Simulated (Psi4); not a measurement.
# SiNH2F2 (SMILES [NH][SiH](F)F), step by step

Wanted: a structure relaxation (doublet SiNH2F2, UMP2/def2-SVPD), then a single-point energy (singlet [SiNH2F2]+, MP2/def2-SVPD), then a geometry optimisation (singlet [SiNH2F2]+, MP2/def2-SVPD), then a single-point energy (singlet [SiNH2F2]−, MP2/def2-SVPD), then a geometry optimisation (singlet [SiNH2F2]−, MP2/def2-SVPD) of F2H2NSi. 

The calculation is run with Psi4 1.11.

## (1) Starting point

SiNH2F2: 6 atoms, total charge 0, spin state doublet. SMILES: `[NH][SiH](F)F`. The coordinates come from a PBE0-D4/def2-TZVP relaxation. This is one conformer, not always the lowest. The run starts from this shape.

Bond lengths: N1–Si2 1.727 Å, Si2–F3 1.580 Å, Si2–F4 1.587 Å, N1–H5 1.021 Å, Si2–H6 1.473 Å. Angles: N1–Si2–F3 107.9°, N1–Si2–F4 114.0°, F3–Si2–F4 106.4°, N1–Si2–H6 109.2°, F3–Si2–H6 109.9°, F4–Si2–H6 109.3°, Si2–N1–H5 116.5°.

## (2) A geometry optimisation at UMP2/def2-SVPD (density fitting, density fitting for correlation) (run 1)

job.in reads:

```
memory 1.6 GB

molecule molecule1 {
  0 2
  N
  Si 1 1.727476
  F 2 1.579961 1 107.88634
  F 2 1.586993 3 106.4282 1 122.77384
  H 1 1.020709 2 116.54767 3 144.56884
  H 2 1.472628 3 109.8986 4 118.27165
  symmetry c1
}

set {
  basis           def2-SVPD
  reference       uhf
  num_frozen_docc 8
}

e, wfn = opt('mp2', return_wfn=True)
print_variables()
```

The run is started by

```console
$ psi4 job.in job.out -n 1
```

job.out:

```text
[...]
  Running in c1 symmetry.
[...]
  Nuclear repulsion =  175.745952744507747
[...]
  Multiplicity = 2
[...]
  Nalpha       = 21
  Nbeta        = 20
[...]
    Number of basis functions: 106
[...]
   @DF-UHF iter   1:  -543.10577885668067   -9.58297e-01   4.69542e-03 ADIIS/DIIS
[...]
	Warning: cc_lambda option is changed to TRUE
	For this residual convergence, default PCG convergence is:     1.00e-07
[...]
	DF-SCS-MP2 Total Energy (a.u.)     :  -543.85510784474127
	DF-SOS-MP2 Total Energy (a.u.)     :  -543.84630095114107
[...]
	Warning: cc_lambda option is changed to TRUE
	For this residual convergence, default PCG convergence is:     1.00e-07
[...]
	Warning: cc_lambda option is changed to TRUE
	For this residual convergence, default PCG convergence is:     1.00e-07
[...]
	Warning: cc_lambda option is changed to TRUE
	For this residual convergence, default PCG convergence is:     1.00e-07
[...]
	Warning: cc_lambda option is changed to TRUE
	For this residual convergence, default PCG convergence is:     1.00e-07
[...]
   @DF-UHF iter  19:  -543.24869779559663   -2.27374e-13   8.86503e-11 DIIS
[...]
   @S^2 Observed:                7.583429171E-01
[...]
  @DF-UHF Final Energy:  -543.24869779559663
   => Energetics <=
    Nuclear Repulsion Energy =            171.8834361506591222
    One-Electron Energy =               -1096.4535644494094413
    Two-Electron Energy =                 381.3214305031536924
    Total Energy =                       -543.2486977955966267
  UHF NO Occupations:
  HONO-2 :   19  A 1.9993213
  HONO-1 :   20  A 1.9971947
[...]
	DF-SCS-MP2 Total Energy (a.u.)     :  -543.85847118051811
	DF-SOS-MP2 Total Energy (a.u.)     :  -543.84965171902752
	DF-SCS(N)-MP2 Total Energy (a.u.)  :  -543.53934429962942
[...]
	DF-MP2 Total Energy (a.u.)         :  -543.87611010349917
[...]
```

Standard output:

```text
Optimizer: Optimization complete!
```

Wall time 1.9 min (1 thread of Intel Xeon Platinum 8488C (Sapphire Rapids), shared host); peak memory 0.69 GiB.

Step by step:

| step | energy from the first frame kept (eV) | largest force (eV/Å) |
| --- | --- | --- |
| 0 | 0.0000 | 1.8667 |
| 1 | -0.0798 | 0.6335 |
| 2 | -0.0864 | 0.1027 |
| 3 | -0.0867 | 0.0139 |
| 4 | -0.0868 | 0.0136 |
| 5 | -0.0871 | 0.0287 |
| 6 | -0.0875 | 0.0179 |
| 7 | -0.0879 | 0.0175 |
| 8 | -0.0882 | 0.0124 |
| 9 | -0.0883 | 0.0121 |
| 10 | -0.0885 | 0.0221 |
| 11 | -0.0893 | 0.1060 |
| 12 | -0.0897 | 0.1244 |
| 13 | -0.0899 | 0.1400 |
| 14 | -0.0905 | 0.2050 |
| 15 | -0.0919 | 0.0546 |
| 16 | -0.0920 | 0.0472 |
| 17 | -0.0921 | 0.0138 |
| 18 | -0.0922 | 0.0093 |
| 19 | -0.0922 | 0.0058 |

After the run. Bond lengths: N1–Si2 1.753 Å, Si2–F3 1.631 Å, Si2–F4 1.632 Å, N1–H5 1.025 Å, Si2–H6 1.461 Å. Angles: N1–Si2–F3 109.7°, N1–Si2–F4 109.9°, F3–Si2–F4 107.7°, N1–Si2–H6 111.9°, F3–Si2–H6 108.8°, F4–Si2–H6 108.7°, Si2–N1–H5 115.6°.

## (3) The singlet cation: a single-point energy at MP2/def2-SVPD (density fitting, density fitting for correlation) (run 2)

calc.dat reads:

```
memory 1600 MB

molecule geom {
  1 1
  N     -0.028277     1.029317    -0.897555
  Si     0.188304    -0.235867     0.296687
  F      1.615366    -0.987342     0.051058
  F     -0.992670    -1.351396     0.143926
  H     -0.028017     0.720892    -1.875200
  H      0.162546     0.289997     1.659512
  symmetry c1
}

set globals {
  basis           def2-SVPD
  reference       rhf
  num_frozen_docc 8
}

energy_value, wavefunction = energy("mp2", return_wfn=True)
```

The run is started by

```console
$ psi4 -n 1 calc.dat calc.out
```

calc.out:

```text
[...]
  Running in c1 symmetry.
[...]
  Nuclear repulsion =  171.883450450611747
[...]
  Multiplicity = 1
[...]
  Nalpha       = 20
  Nbeta        = 20
[...]
    Number of basis functions: 106
[...]
   @DF-RHF iter   1:  -542.64991925972754   -6.44625e-01   4.94615e-03 ADIIS/DIIS
[...]
   @DF-RHF iter  16:  -542.78831862716936   -6.02540e-12   3.42219e-09 DIIS
[...]
  @DF-RHF Final Energy:  -542.78831862716936
   => Energetics <=
    Nuclear Repulsion Energy =            171.8834504506117469
    One-Electron Energy =               -1085.5302675956822895
    Two-Electron Energy =                 370.8584985179012392
    Total Energy =                       -542.7883186271693603
[...]
 Multipole Moments:
 ------------------------------------------------------------------------------------
     Multipole            Electronic (a.u.)      Nuclear  (a.u.)        Total (a.u.)
 ------------------------------------------------------------------------------------
 L = 1.  Multiply by 2.5417464519 to convert [e a0] to [Debye]
 Dipole X            :          0.0924754           -0.4585823           -0.3661069
 Dipole Y            :         -0.8948924            3.1488986            2.2540062
 Dipole Z            :         -0.9714887           -0.3769969           -1.3484856
 Magnitude           :                                                    2.6519788
[...]
```

Wall time 2.3 s (1 thread of Intel Xeon Platinum 8488C (Sapphire Rapids), shared host); peak memory 0.22 GiB.

## (4) The singlet cation: a structure relaxation at MP2/def2-SVPD (density fitting, density fitting for correlation) (run 3)

calc.py reads:

```python
import psi4

psi4.set_memory('1600 MB')
psi4.set_num_threads(1)
psi4.set_output_file('output.dat', False)

m = psi4.geometry("""
1 1
N     -0.05343579     1.94512723    -1.69613313
Si     0.35584299    -0.44572403     0.56065717
F      3.05259933    -1.86580597     0.09648564
F     -1.87587443    -2.55376833     0.27198072
H     -0.05294446     1.36228845    -3.54361443
H      0.30716742     0.54801491     3.13602318
units bohr
symmetry c1
""")

psi4.set_options({
    'geom_maxiter': 50,
    'num_frozen_docc': 8,
})

E = psi4.optimize('mp2/def2-SVPD')
print(f'mp2/def2-SVPD energy: {E:.10f} Eh')
m.save_xyz_file('final.xyz', False)
for k, v in sorted(psi4.core.scalar_variables().items()):
    print(f'{k:45s} {v:18.10f}')
```

The run is started by

```console
$ python calc.py
```

output.dat:

```text
[...]
  Running in c1 symmetry.
[...]
  Nuclear repulsion =  171.883450513922980
[...]
  Multiplicity = 1
[...]
  Nalpha       = 20
  Nbeta        = 20
[...]
    Number of basis functions: 106
[...]
   @DF-RHF iter   1:  -542.64991923138552   -6.44625e-01   4.94615e-03 DIIS/ADIIS
[...]
   @DF-RHF iter  13:  -542.80596793158702   -2.27374e-13   3.02588e-11 DIIS
[...]
  @DF-RHF Final Energy:  -542.80596793158702
   => Energetics <=
    Nuclear Repulsion Energy =            176.9945488189954119
    One-Electron Energy =               -1095.2679008416698707
    Two-Electron Energy =                 375.4673840910874105
    Total Energy =                       -542.8059679315870198
[...]
  -Total Gradient:
     Atom            X                  Y                   Z
    ------   -----------------  -----------------  -----------------
       1        0.000020388869     0.000020626620     0.000034165010
       2       -0.000059919724    -0.000064182050    -0.000001002091
       3        0.000032922501     0.000012223085    -0.000014333593
       4        0.000004092659     0.000024778671     0.000005038429
       5       -0.000011596096    -0.000014241382    -0.000014949465
       6        0.000014111792     0.000020795058    -0.000008918290
[...]
    Final optimized geometry and variables:
    Molecular point group: c1
    Full point group: C1
    Geometry (in Bohr), charge = 1, multiplicity = 1:
    N            0.537912750910     2.178432069450    -1.524571985018
    SI          -0.419905623370     0.264913565311     0.993099940094
    F            2.433807548887    -0.062706995455    -0.885067242816
    F           -2.216519825919    -2.081567931929     0.535007328468
    H            0.039657266902     1.719744363211    -3.354714616758
    H            0.046783287315     1.079934782541     3.568431921564
[...]
```

The script printed:

```text
Optimizer: Optimization complete!
mp2/def2-SVPD energy: -543.4502121444 Eh
CURRENT CORRELATION ENERGY                         -0.6442442128
CURRENT ENERGY                                   -543.4502121444
CURRENT REFERENCE ENERGY                         -542.8059679316
CUSTOM SCS-MP2 CORRELATION ENERGY                  -0.6278445608
CUSTOM SCS-MP2 TOTAL ENERGY                      -543.4338124923
DD SOLVATION ENERGY                                 0.0000000000
HF KINETIC ENERGY                                 541.7386779334
HF POTENTIAL ENERGY                             -1084.5446458650
HF TOTAL ENERGY                                  -542.8059679316
HF VIRIAL RATIO                                     2.0019701196
MP2 CORRELATION ENERGY                             -0.6442442128
MP2 DOUBLES ENERGY                                 -0.6442442128
MP2 OPPOSITE-SPIN CORRELATION ENERGY               -0.4766497960
MP2 SAME-SPIN CORRELATION ENERGY                   -0.1675944168
MP2 SINGLES ENERGY                                 -0.0000000000
MP2 TOTAL ENERGY                                 -543.4502121444
NUCLEAR REPULSION ENERGY                          176.9945488190
ONE-ELECTRON ENERGY                             -1095.2679008417
OPTIMIZATION ITERATIONS                            28.0000000000
PCM POLARIZATION ENERGY                             0.0000000000
PE ENERGY                                           0.0000000000
SCF ITERATION ENERGY                             -542.8059679316
SCF ITERATIONS                                     13.0000000000
SCF TOTAL ENERGY                                 -542.8059679316
SCS-MP2 CORRELATION ENERGY                         -0.6278445608
SCS-MP2 TOTAL ENERGY                             -543.4338124923
TWO-ELECTRON ENERGY                               375.4673840911
```

Run time: 68 s. Hardware: 1 thread of Intel Xeon Platinum 8488C (Sapphire Rapids), shared host; peak memory 0.3 GiB.

Step by step:

| step | energy from the first frame kept (eV) | largest force (eV/Å) |
| --- | --- | --- |
| 0 | 0.0000 | 6.9217 |
| 2 | -0.7846 | 0.5089 |
| 4 | -0.8008 | 0.0825 |
| 6 | -0.8016 | 0.0280 |
| 8 | -0.8424 | 1.4317 |
| 10 | -0.8214 | 0.8562 |
| 12 | -0.8336 | 1.5525 |
| 14 | -0.9705 | 5.2246 |
| 16 | -1.2776 | 2.6699 |
| 18 | -1.4490 | 1.0615 |
| 20 | -1.1415 | 2.3126 |
| 22 | -1.5383 | 0.3346 |
| 24 | -1.5529 | 0.6691 |
| 26 | -1.5634 | 0.0165 |
| 27 | -1.5634 | 0.0045 |

After the run. Bond lengths: N1–Si2 1.748 Å, Si2–F3 1.816 Å, Si2–F4 1.583 Å, N1–H5 1.033 Å, Si2–H6 1.451 Å. Angles: N1–Si2–F3 52.9°, N1–Si2–F4 120.8°, F3–Si2–F4 109.9°, N1–Si2–H6 119.6°, F3–Si2–H6 113.6°, F4–Si2–H6 118.7°, Si2–N1–H5 120.3°.

## (5) The singlet anion: a single-point energy at MP2/def2-SVPD (density fitting, density fitting for correlation) (run 4)

job.dat reads:

```
memory 1600 mb

molecule {
  -1 1
  N
  Si 1 1.753229
  F 2 1.631427 1 109.74908
  F 2 1.631699 3 107.70391 1 119.60393
  H 1 1.025142 2 115.62413 3 59.67099
  H 2 1.460989 3 108.76349 4 117.64038
  symmetry c1
}

set globals {
  basis def2-SVPD
  reference rhf
  num_frozen_docc 8
}

energy_value, wavefunction = energy('mp2', return_wfn=True)
```

The run is started by

```console
$ psi4 -i job.dat -o job.out -n 1
```

job.out:

```text
[...]
  Running in c1 symmetry.
[...]
  Nuclear repulsion =  171.883438118811284
[...]
  Multiplicity = 1
[...]
  Nalpha       = 21
  Nbeta        = 21
[...]
    Number of basis functions: 106
[...]
   @DF-RHF iter   1:  -543.05886961009969   -1.05358e+00   6.41964e-03 ADIIS/DIIS
[...]
   @DF-RHF iter  11:  -543.27158069184645   -3.20597e-11   9.72985e-09 DIIS
[...]
  @DF-RHF Final Energy:  -543.27158069184645
   => Energetics <=
    Nuclear Repulsion Energy =            171.8834381188112843
    One-Electron Energy =               -1106.5062038869691605
    Two-Electron Energy =                 391.3511850763115376
    Total Energy =                       -543.2715806918463386
[...]
 Multipole Moments:
 ------------------------------------------------------------------------------------
     Multipole            Electronic (a.u.)      Nuclear  (a.u.)        Total (a.u.)
 ------------------------------------------------------------------------------------
 L = 1.  Multiply by 2.5417464519 to convert [e a0] to [Debye]
 Dipole X            :         -2.0039895            1.6198490           -0.3841405
 Dipole Y            :         -1.2046267            0.9786557           -0.2259710
 Dipole Z            :          4.4598754           -2.5857900            1.8740853
 Magnitude           :                                                    1.9263496
[...]
```

Run time: 2.1 s. Hardware: 1 thread of Intel Xeon Platinum 8488C (Sapphire Rapids), shared host; peak memory 0.22 GiB.

## (6) The singlet anion: a geometry optimisation at MP2/def2-SVPD (density fitting, density fitting for correlation) (run 5)

f2h2nsi.dat reads:

```
memory 1600 mb

molecule m {
  -1 1
  N     -0.028277     1.029317    -0.897555
  Si     0.188304    -0.235867     0.296687
  F      1.615366    -0.987342     0.051058
  F     -0.992670    -1.351396     0.143926
  H     -0.028017     0.720892    -1.875200
  H      0.162546     0.289997     1.659512
  units angstrom
  symmetry c1
}

set globals {
  geom_maxiter 50
  num_frozen_docc 8
}

E = optimize("mp2/def2-SVPD")
print_variables()
```

The run is started by

```console
$ psi4 -n 1 f2h2nsi.dat f2h2nsi.out
```

f2h2nsi.out:

```text
[...]
  Running in c1 symmetry.
[...]
  Nuclear repulsion =  171.883450450611747
[...]
  Multiplicity = 1
[...]
  Nalpha       = 21
  Nbeta        = 21
[...]
    Number of basis functions: 106
[...]
   @DF-RHF iter   1:  -543.05886956445136   -1.05358e+00   6.41964e-03 DIIS/ADIIS
[...]
   @DF-RHF iter  10:  -543.29400386544307    4.54747e-13   5.31494e-11 DIIS
[...]
    Orbital Energies [Eh]
    ---------------------
    Doubly Occupied:
       1A    -68.633710     2A    -26.079423     3A    -26.079411
       4A    -15.288589     5A     -5.983474     6A     -4.096145
       7A     -4.095688     8A     -4.094099     9A     -1.350817
      10A     -1.330561    11A     -0.829550    12A     -0.564431
      13A     -0.488973    14A     -0.477888    15A     -0.466527
      16A     -0.441184    17A     -0.422318    18A     -0.401745
      19A     -0.299562    20A     -0.192562    21A     -0.158128
[...]
  @DF-RHF Final Energy:  -543.29400386544307
   => Energetics <=
    Nuclear Repulsion Energy =            170.3839248930253234
    One-Electron Energy =               -1103.8062842530875969
    Two-Electron Energy =                 390.1283554946191998
    Total Energy =                       -543.2940038654430737
[...]
  -Total Gradient:
     Atom            X                  Y                   Z
    ------   -----------------  -----------------  -----------------
       1        0.000003044639    -0.000010177873    -0.000006545698
       2       -0.000010281542     0.000048304073     0.000008259551
       3        0.000025928958    -0.000008538227    -0.000003988147
       4       -0.000020288370    -0.000013494019    -0.000002687104
       5       -0.000000299337    -0.000004469067     0.000002830383
       6        0.000001895653    -0.000011624885     0.000002131015
[...]
```

The script printed:

```text
Optimizer: Optimization complete!
```

It took 20 s on 1 thread of Intel Xeon Platinum 8488C (Sapphire Rapids), shared host; peak memory 0.3 GiB.

Step by step:

| step | energy from the first frame kept (eV) | largest force (eV/Å) |
| --- | --- | --- |
| 0 | 0.0000 | 6.5430 |
| 1 | -0.5666 | 2.1061 |
| 2 | -0.6277 | 0.3212 |
| 3 | -0.6344 | 0.1893 |
| 4 | -0.6361 | 0.0639 |
| 5 | -0.6365 | 0.0276 |
| 6 | -0.6366 | 0.0075 |
| 7 | -0.6366 | 0.0026 |

After the run. Bond lengths: N1–Si2 1.639 Å, Si2–F3 1.696 Å, Si2–F4 1.696 Å, N1–H5 1.018 Å, Si2–H6 1.486 Å. Angles: N1–Si2–F3 120.6°, N1–Si2–F4 120.6°, F3–Si2–F4 96.0°, N1–Si2–H6 113.0°, F3–Si2–H6 101.5°, F4–Si2–H6 101.5°, Si2–N1–H5 122.0°.

## (7) What came out

| quantity | value |
| --- | --- |
| run 1, UMP2/def2-SVPD: total energy at the end | -543.87611 Eh |
| run 1, UMP2/def2-SVPD: HOMO energy (Hartree–Fock orbitals) (highest over α and β) | -12.74 eV |
| run 1, UMP2/def2-SVPD: LUMO energy (Hartree–Fock orbitals) (lowest over α and β) | 0.85 eV |
| run 1, UMP2/def2-SVPD: correlation energy (8 core orbitals frozen) | -627.4 mEh |
| run 1, UMP2/def2-SVPD: ⟨S²⟩ of the reference determinant | 0.758 |
| singlet cation, run 2: total energy | -543.39276 Eh |
| singlet cation, run 2: HOMO energy (Hartree–Fock orbitals) | -20.96 eV |
| singlet cation, run 2: LUMO energy (Hartree–Fock orbitals) | -10.43 eV |
| singlet cation, run 2: HOMO–LUMO gap (Hartree–Fock orbitals) | 10.53 eV |
| singlet cation, run 2: correlation energy (8 core orbitals frozen) | -604.4 mEh |
| singlet cation, run 3: total energy at the end | -543.45021 Eh |
| singlet cation, run 3: correlation energy (8 core orbitals frozen) | -644.2 mEh |
| singlet anion, run 4: total energy | -543.96280 Eh |
| singlet anion, run 4: HOMO energy (Hartree–Fock orbitals) | -3.05 eV |
| singlet anion, run 4: LUMO energy (Hartree–Fock orbitals) | 6.55 eV |
| singlet anion, run 4: HOMO–LUMO gap (to an unbound level, set by the basis) | 9.60 eV |
| singlet anion, run 4: correlation energy (8 core orbitals frozen) | -691.2 mEh |
| singlet anion, run 5: total energy at the end | -543.98620 Eh |
| singlet anion, run 5: correlation energy (8 core orbitals frozen) | -692.2 mEh |
| adiabatic electron affinity (to the singlet anion, no zero-point term) | 2.996 eV |
| adiabatic ionisation energy (to the singlet cation, no zero-point term) | 11.589 eV |

In words: The adiabatic electron affinity (to the singlet anion, no zero-point term) is 3.00 eV (289 kJ/mol). The adiabatic ionisation energy (to the singlet cation, no zero-point term) is 11.59 eV (267 kcal/mol). The optimisation (run 1, UMP2/def2-SVPD) took 20 steps and changed the energy by -0.092 eV. The optimisation (singlet cation, run 3) took 28 steps and changed the energy by -1.563 eV. The optimisation (singlet anion, run 5) took 8 steps and changed the energy by -0.637 eV.
